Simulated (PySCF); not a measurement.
# C2H5NOSi: core binding energies at several levels of theory, part 3 of 4

PySCF 2.14.0. Atoms count from 0. Earlier steps stand in the parts before.

## 7. Core holes by ΔSCF: HF, X2C

What the job is given:

```
{"job": {"kind": "xps", "xc": "HF"}, "charge": 0, "multiplicity": 1}
C      2.295419     0.938166    -0.380365
C      1.191622     0.541876    -0.052791
Si    -0.495682    -0.010984     0.446817
N     -0.797191    -1.614177    -0.053210
O     -1.541471     1.086334    -0.245257
H      3.275084     1.279794    -0.664781
H     -0.603737    -0.014970     1.929508
H     -0.815146    -1.895314    -1.025715
H     -1.321538    -2.244780     0.539511
H     -1.137780     1.915705    -0.518559
```

With the program's defaults for keys left out, this is: delta-SCF UKS HF, pcX-2 on the ionised atom, pcseg-1 elsewhere, spin-free X2C.

Log:

```text
ground state, core basis on atom 0 (C), 130 functions
  cycle   1  E = -497.44003186  |g| = 5.51e-01
  cycle   2  E = -497.50557897  |g| = 2.82e-01
  cycle   3  E = -497.52097748  |g| = 6.82e-02
  cycle   4  E = -497.52231710  |g| = 9.45e-03
  cycle   5  E = -497.52235182  |g| = 2.82e-03
  cycle   6  E = -497.52235437  |g| = 9.87e-04
  cycle   7  E = -497.52235486  |g| = 3.24e-04
  E(ground) = -497.52235486 Eh
hole in C 1s of atom 0
  cycle   1  E = -486.26984228  |g| = 1.48e+00
  cycle   2  E = -486.50531389  |g| = 9.69e-01
  cycle   3  E = -486.81515360  |g| = 2.12e-01
  cycle   4  E = -486.83504307  |g| = 5.40e-02
  cycle   5  E = -486.83743945  |g| = 2.83e-02
  cycle   6  E = -486.83959317  |g| = 2.63e-02
  cycle   7  E = -486.84227422  |g| = 2.42e-02
  cycle   8  E = -486.84890370  |g| = 1.79e-02
  cycle   9  E = -486.85059040  |g| = 3.40e-03
  cycle  10  E = -486.85058531  |g| = 2.49e-03
  cycle  11  E = -486.85060215  |g| = 9.17e-04
  cycle  12  E = -486.85060242  |g| = 6.98e-04
  cycle  13  E = -486.85060418  |g| = 2.74e-04
  E(ion) = -486.85060418 Eh   <S^2> = 1.2445   hole on atom = 1.000   binding energy = 290.393 eV
ground state, core basis on atom 1 (C), 130 functions
  cycle   1  E = -497.52436757  |g| = 2.76e-02
  cycle   2  E = -497.52444854  |g| = 8.78e-03
  cycle   3  E = -497.52446184  |g| = 5.64e-03
  cycle   4  E = -497.52446936  |g| = 3.48e-04
  E(ground) = -497.52446936 Eh
hole in C 1s of atom 1
  cycle   1  E = -486.29759612  |g| = 1.49e+00
  cycle   2  E = -486.51450963  |g| = 9.77e-01
  cycle   3  E = -486.83444258  |g| = 2.27e-01
  cycle   4  E = -486.85638405  |g| = 4.94e-02
  cycle   5  E = -486.85853065  |g| = 2.68e-02
  cycle   6  E = -486.86076708  |g| = 2.50e-02
  cycle   7  E = -486.86383381  |g| = 2.32e-02
  cycle   8  E = -486.86981357  |g| = 1.73e-02
  cycle   9  E = -486.87126164  |g| = 9.92e-03
  cycle  10  E = -486.87099845  |g| = 1.02e-02
  cycle  11  E = -486.87151479  |g| = 1.03e-03
  cycle  12  E = -486.87151801  |g| = 5.74e-04
  cycle  13  E = -486.87151902  |g| = 1.46e-04
  E(ion) = -486.87151902 Eh   <S^2> = 1.2419   hole on atom = 1.000   binding energy = 289.882 eV
ground state, core basis on atom 2 (Si), 141 functions
  cycle   1  E = -497.60261428  |g| = 7.98e-02
  cycle   2  E = -497.60306899  |g| = 1.10e-02
  cycle   3  E = -497.60309377  |g| = 3.38e-03
  cycle   4  E = -497.60309667  |g| = 9.97e-04
  cycle   5  E = -497.60309704  |g| = 5.04e-04
  cycle   6  E = -497.60309712  |g| = 1.12e-04
  E(ground) = -497.60309712 Eh
hole in Si 1s of atom 2
  cycle   1  E = -428.62588721  |g| = 4.32e+00
  cycle   2  E = -429.52974472  |g| = 1.02e+00
  cycle   3  E = -429.64230696  |g| = 1.79e-01
  cycle   4  E = -429.65319080  |g| = 8.29e-02
  cycle   5  E = -429.65651225  |g| = 1.12e-02
  cycle   6  E = -429.65659754  |g| = 4.21e-03
  cycle   7  E = -429.65661875  |g| = 1.78e-03
  cycle   8  E = -429.65662397  |g| = 1.03e-03
  cycle   9  E = -429.65662653  |g| = 6.46e-04
  cycle  10  E = -429.65662808  |g| = 5.35e-04
  cycle  11  E = -429.65662926  |g| = 4.98e-04
  E(ion) = -429.65662926 Eh   <S^2> = 0.7538   hole on atom = 1.000   binding energy = 1848.918 eV
hole in Si 2p of atom 2
  cycle   1  E = -493.34325863  |g| = 1.21e+00
  cycle   2  E = -493.59681037  |g| = 4.45e-01
  cycle   3  E = -493.64536113  |g| = 1.04e-01
  cycle   4  E = -493.65011216  |g| = 3.32e-02
  cycle   5  E = -493.65072739  |g| = 7.86e-03
  cycle   6  E = -493.65079141  |g| = 3.82e-03
  cycle   7  E = -493.65081716  |g| = 2.00e-03
  cycle   8  E = -493.65082647  |g| = 1.41e-03
  cycle   9  E = -493.65083358  |g| = 1.20e-03
  cycle  10  E = -493.65083972  |g| = 1.15e-03
  cycle  11  E = -493.65084887  |g| = 1.09e-03
  cycle  12  E = -493.65086960  |g| = 9.84e-04
  cycle  13  E = -493.65090976  |g| = 7.24e-04
  cycle  14  E = -493.65093600  |g| = 3.97e-04
  cycle  15  E = -493.65093882  |g| = 2.08e-04
  E(ion) = -493.65093882 Eh   <S^2> = 0.7760   hole on atom = 1.002   binding energy = 107.544 eV
  2p3/2 = 107.336 eV   2p1/2 = 107.931 eV
ground state, core basis on atom 3 (N), 130 functions
  cycle   1  E = -497.53385279  |g| = 3.11e-02
  cycle   2  E = -497.53395989  |g| = 6.15e-03
  cycle   3  E = -497.53396758  |g| = 3.66e-03
  cycle   4  E = -497.53397054  |g| = 6.49e-04
  cycle   5  E = -497.53397074  |g| = 3.05e-04
  E(ground) = -497.53397074 Eh
hole in N 1s of atom 3
  cycle   1  E = -481.98487285  |g| = 1.84e+00
  cycle   2  E = -482.42063646  |g| = 9.75e-01
  cycle   3  E = -482.66666266  |g| = 1.01e-01
  cycle   4  E = -482.67017280  |g| = 2.45e-02
  cycle   5  E = -482.67058908  |g| = 1.58e-02
  cycle   6  E = -482.67085585  |g| = 6.56e-03
  cycle   7  E = -482.67092414  |g| = 2.32e-03
  cycle   8  E = -482.67092987  |g| = 9.93e-04
  cycle   9  E = -482.67093108  |g| = 3.22e-04
  E(ion) = -482.67093108 Eh   <S^2> = 0.7742   hole on atom = 1.000   binding energy = 404.444 eV
ground state, core basis on atom 4 (O), 130 functions
  cycle   1  E = -497.55310026  |g| = 4.14e-02
  cycle   2  E = -497.55325865  |g| = 1.13e-02
  cycle   3  E = -497.55327889  |g| = 5.22e-03
  cycle   4  E = -497.55328423  |g| = 5.11e-04
  cycle   5  E = -497.55328430  |g| = 2.34e-04
  E(ground) = -497.55328430 Eh
hole in O 1s of atom 4
  cycle   1  E = -476.98738274  |g| = 2.20e+00
  cycle   2  E = -477.52138828  |g| = 1.13e+00
  cycle   3  E = -477.78818911  |g| = 9.77e-02
  cycle   4  E = -477.79092769  |g| = 2.23e-02
  cycle   5  E = -477.79125631  |g| = 1.36e-02
  cycle   6  E = -477.79141227  |g| = 5.65e-03
  cycle   7  E = -477.79144696  |g| = 2.11e-03
  cycle   8  E = -477.79145107  |g| = 8.49e-04
  cycle   9  E = -477.79145214  |g| = 3.43e-04
  E(ion) = -477.79145214 Eh   <S^2> = 0.7679   hole on atom = 1.000   binding energy = 537.747 eV
```

Wall time 21 s (1 thread of Arm Neoverse V1, shared host); peak memory 0.5 GiB.

Binding energies by hole, beside the orbital energy of the ground state; the difference holds orbital relaxation and, for a density functional, its self-interaction error:

| hole | stands for | environment | ΔSCF (eV; 2p as the shell's mean) | −ε (eV) | ⟨S²⟩ |
| --- | --- | --- | --- | --- | --- |
| C1s on C0 | C0 | terminal alkyne carbon | 290.39 (doubtful) | 306.2 | 1.244 |
| C1s on C1 | C1 | alkyne carbon | 289.88 (doubtful) | 305.5 | 1.242 |
| Si1s on Si2 | Si2 | silicon bonded to C, N, O, H | 1848.92 | 1877.0 | 0.754 |
| Si2p on Si2 | Si2 | silicon bonded to C, N, O, H | 107.53 | 115.9 | 0.776 |
| N1s on N3 | N3 | nitrogen bonded to Si, 2 H | 404.44 | 423.1 | 0.774 |
| O1s on O4 | O4 | oxygen bonded to Si, H | 537.75 | 559.6 | 0.768 |

Doubtful: the ion did not converge, its hole moved, or its ⟨S²⟩ is well above 0.75.

With the spin-orbit splitting: Si2 2p3/2 107.34, 2p1/2 107.93 eV. The table gives each 2p level as the mean over the whole 2p shell (two parts 2p3/2, one part 2p1/2), which differs a little from the single hole in the log.

## 8. X-ray photoelectron lines: SCAN, X2C

The job, as its differences from that of step 7:

```diff
@@ -1,2 +1,2 @@
-{"job": {"kind": "xps", "xc": "HF"}, "charge": 0, "multiplicity": 1}
+{"job": {"kind": "xps", "basis": "pcX-1"}, "charge": 0, "multiplicity": 1}
 C      2.295419     0.938166    -0.380365
```

With the program's defaults for keys left out, this is: delta-SCF UKS SCAN, pcX-1 on the ionised atom, pcseg-1 elsewhere, spin-free X2C.

Log:

```text
ground state, core basis on atom 0 (C), 109 functions
  cycle   1  E = -499.05722040  |g| = 8.50e-01
  cycle   2  E = -498.76855492  |g| = 1.44e+00
  cycle   3  E = -499.19094400  |g| = 2.53e-01
  cycle   4  E = -499.20482224  |g| = 1.11e-01
  cycle   5  E = -499.20708793  |g| = 5.97e-02
  cycle   6  E = -499.20798430  |g| = 1.26e-02
  cycle   7  E = -499.20801929  |g| = 4.13e-03
  cycle   8  E = -499.20802627  |g| = 8.34e-04
  cycle   9  E = -499.20802576  |g| = 1.52e-04
  E(ground) = -499.25077526 Eh
hole in C 1s of atom 0
  cycle   1  E = -487.95656024  |g| = 1.50e+00
  cycle   2  E = -483.41450640  |g| = 2.67e+00
  cycle   3  E = -487.85268138  |g| = 1.14e+00
  cycle   4  E = -488.28887246  |g| = 6.77e-01
  cycle   5  E = -488.45236813  |g| = 3.94e-01
  cycle   6  E = -488.51971505  |g| = 1.01e-01
  cycle   7  E = -488.52665554  |g| = 3.04e-02
  cycle   8  E = -488.52731572  |g| = 1.83e-02
  cycle   9  E = -488.52757485  |g| = 1.12e-02
  cycle  10  E = -488.52774616  |g| = 6.47e-03
  cycle  11  E = -488.52785568  |g| = 2.94e-03
  cycle  12  E = -488.52787415  |g| = 1.07e-03
  cycle  13  E = -488.52787489  |g| = 2.92e-04
  E(ion) = -488.56962093 Eh   <S^2> = 0.8511   hole on atom = 1.000   binding energy = 290.649 eV
ground state, core basis on atom 1 (C), 109 functions
  cycle   1  E = -499.20553712  |g| = 6.69e-02
  cycle   2  E = -499.19714540  |g| = 1.88e-01
  cycle   3  E = -499.20657637  |g| = 8.98e-03
  cycle   4  E = -499.20659492  |g| = 3.36e-03
  cycle   5  E = -499.20659965  |g| = 1.14e-03
  cycle   6  E = -499.20660042  |g| = 3.49e-04
  E(ground) = -499.24938537 Eh
hole in C 1s of atom 1
  cycle   1  E = -487.97172590  |g| = 1.50e+00
  cycle   2  E = -485.66599627  |g| = 2.22e+00
  cycle   3  E = -488.14981861  |g| = 8.61e-01
  cycle   4  E = -488.42950491  |g| = 4.89e-01
  cycle   5  E = -488.49106873  |g| = 2.96e-01
  cycle   6  E = -488.53254703  |g| = 8.73e-02
  cycle   7  E = -488.53732946  |g| = 1.81e-02
  cycle   8  E = -488.53776872  |g| = 1.32e-02
  cycle   9  E = -488.53804092  |g| = 9.12e-03
  cycle  10  E = -488.53826392  |g| = 4.71e-03
  cycle  11  E = -488.53830219  |g| = 2.20e-03
  cycle  12  E = -488.53831282  |g| = 6.60e-04
  cycle  13  E = -488.53831391  |g| = 1.65e-04
  E(ion) = -488.57975208 Eh   <S^2> = 0.8573   hole on atom = 1.000   binding energy = 290.336 eV
ground state, core basis on atom 2 (Si), 121 functions
  cycle   1  E = -499.30659101  |g| = 1.87e-01
  cycle   2  E = -499.30382423  |g| = 1.14e-01
  cycle   3  E = -499.29731188  |g| = 1.88e-01
  cycle   4  E = -499.30712908  |g| = 1.28e-02
  cycle   5  E = -499.30715898  |g| = 4.24e-03
  cycle   6  E = -499.30716240  |g| = 8.25e-04
  cycle   7  E = -499.30716382  |g| = 3.69e-04
  E(ground) = -499.30682690 Eh
hole in Si 1s of atom 2
  cycle   1  E = -430.34813341  |g| = 4.35e+00
  cycle   2  E = -430.28770124  |g| = 2.18e+00
  cycle   3  E = -430.40314922  |g| = 1.30e+00
  cycle   4  E = -431.13694171  |g| = 6.73e-01
  cycle   5  E = -431.36125500  |g| = 2.17e-01
  cycle   6  E = -431.38444017  |g| = 6.71e-02
  cycle   7  E = -431.38613556  |g| = 2.80e-02
  cycle   8  E = -431.38650118  |g| = 7.12e-03
  cycle   9  E = -431.38652819  |g| = 2.85e-03
  cycle  10  E = -431.38653057  |g| = 1.60e-03
  cycle  11  E = -431.38653178  |g| = 2.70e-04
  E(ion) = -431.39570838 Eh   <S^2> = 0.7520   hole on atom = 1.000   binding energy = 1847.956 eV
hole in Si 2p of atom 2
  cycle   1  E = -495.00865388  |g| = 1.23e+00
  cycle   2  E = -494.69468448  |g| = 1.22e+00
  cycle   3  E = -495.01833779  |g| = 7.34e-01
  cycle   4  E = -495.29177542  |g| = 2.28e-01
  cycle   5  E = -495.31574965  |g| = 7.81e-02
  cycle   6  E = -495.31846119  |g| = 2.73e-02
  cycle   7  E = -495.31879316  |g| = 8.46e-03
  cycle   8  E = -495.31882473  |g| = 2.92e-03
  cycle   9  E = -495.31882930  |g| = 1.10e-03
  cycle  10  E = -495.31883000  |g| = 5.63e-04
  cycle  11  E = -495.31883049  |g| = 1.09e-04
  E(ion) = -495.33067882 Eh   <S^2> = 0.7512   hole on atom = 1.003   binding energy = 108.197 eV
  2p3/2 = 107.969 eV   2p1/2 = 108.591 eV
ground state, core basis on atom 3 (N), 109 functions
  cycle   1  E = -499.20519644  |g| = 5.10e-02
  cycle   2  E = -499.20426238  |g| = 7.99e-02
  cycle   3  E = -499.20558530  |g| = 2.32e-02
  cycle   4  E = -499.20569085  |g| = 1.22e-02
  cycle   5  E = -499.20572941  |g| = 2.19e-03
  cycle   6  E = -499.20572940  |g| = 2.67e-04
  E(ground) = -499.24586959 Eh
hole in N 1s of atom 3
  cycle   1  E = -483.64009295  |g| = 1.85e+00
  cycle   2  E = -483.07597157  |g| = 1.97e+00
  cycle   3  E = -484.23145793  |g| = 4.72e-01
  cycle   4  E = -484.16582250  |g| = 5.25e-01
  cycle   5  E = -484.32415587  |g| = 9.15e-02
  cycle   6  E = -484.32813975  |g| = 3.85e-02
  cycle   7  E = -484.32873809  |g| = 1.19e-02
  cycle   8  E = -484.32879840  |g| = 3.77e-03
  cycle   9  E = -484.32880647  |g| = 8.51e-04
  cycle  10  E = -484.32880626  |g| = 3.05e-04
  E(ion) = -484.36864683 Eh   <S^2> = 0.7638   hole on atom = 1.000   binding energy = 404.830 eV
ground state, core basis on atom 4 (O), 109 functions
  cycle   1  E = -499.20770338  |g| = 3.76e-02
  cycle   2  E = -499.20732645  |g| = 5.15e-02
  cycle   3  E = -499.20790988  |g| = 6.24e-03
  cycle   4  E = -499.20790742  |g| = 6.31e-03
  cycle   5  E = -499.20791958  |g| = 4.90e-04
  E(ground) = -499.24704153 Eh
hole in O 1s of atom 4
  cycle   1  E = -478.61739952  |g| = 2.21e+00
  cycle   2  E = -477.45501037  |g| = 2.40e+00
  cycle   3  E = -479.19892828  |g| = 6.51e-01
  cycle   4  E = -479.21299934  |g| = 5.81e-01
  cycle   5  E = -479.37286236  |g| = 2.88e-01
  cycle   6  E = -479.41840600  |g| = 6.34e-02
  cycle   7  E = -479.42002174  |g| = 2.40e-02
  cycle   8  E = -479.42029372  |g| = 7.37e-03
  cycle   9  E = -479.42032494  |g| = 1.54e-03
  cycle  10  E = -479.42032771  |g| = 5.66e-04
  cycle  11  E = -479.42032710  |g| = 2.29e-04
  E(ion) = -479.46098283 Eh   <S^2> = 0.7610   hole on atom = 1.000   binding energy = 538.406 eV
```

Run time: 24 s. Hardware: 1 thread of Arm Neoverse V1, shared host; peak memory 0.5 GiB.

Binding energies by hole, beside the orbital energy of the ground state; the difference holds orbital relaxation and, for a density functional, its self-interaction error:

| hole | stands for | environment | ΔSCF (eV; 2p as the shell's mean) | −ε (eV) | ⟨S²⟩ |
| --- | --- | --- | --- | --- | --- |
| C1s on C0 | C0 | terminal alkyne carbon | 290.65 (doubtful) | 273.8 | 0.851 |
| C1s on C1 | C1 | alkyne carbon | 290.34 (doubtful) | 273.3 | 0.857 |
| Si1s on Si2 | Si2 | silicon bonded to C, N, O, H | 1847.96 | 1794.3 | 0.752 |
| Si2p on Si2 | Si2 | silicon bonded to C, N, O, H | 108.18 | 97.0 | 0.751 |
| N1s on N3 | N3 | nitrogen bonded to Si, 2 H | 404.83 | 385.4 | 0.764 |
| O1s on O4 | O4 | oxygen bonded to Si, H | 538.41 | 516.2 | 0.761 |

Doubtful: the ion did not converge, its hole moved, or its ⟨S²⟩ is well above 0.75.

With the spin-orbit splitting: Si2 2p3/2 107.97, 2p1/2 108.59 eV. The table gives each 2p level as the mean over the whole 2p shell (two parts 2p3/2, one part 2p1/2), which differs a little from the single hole in the log.

(Part 3 of 4 ends here.)
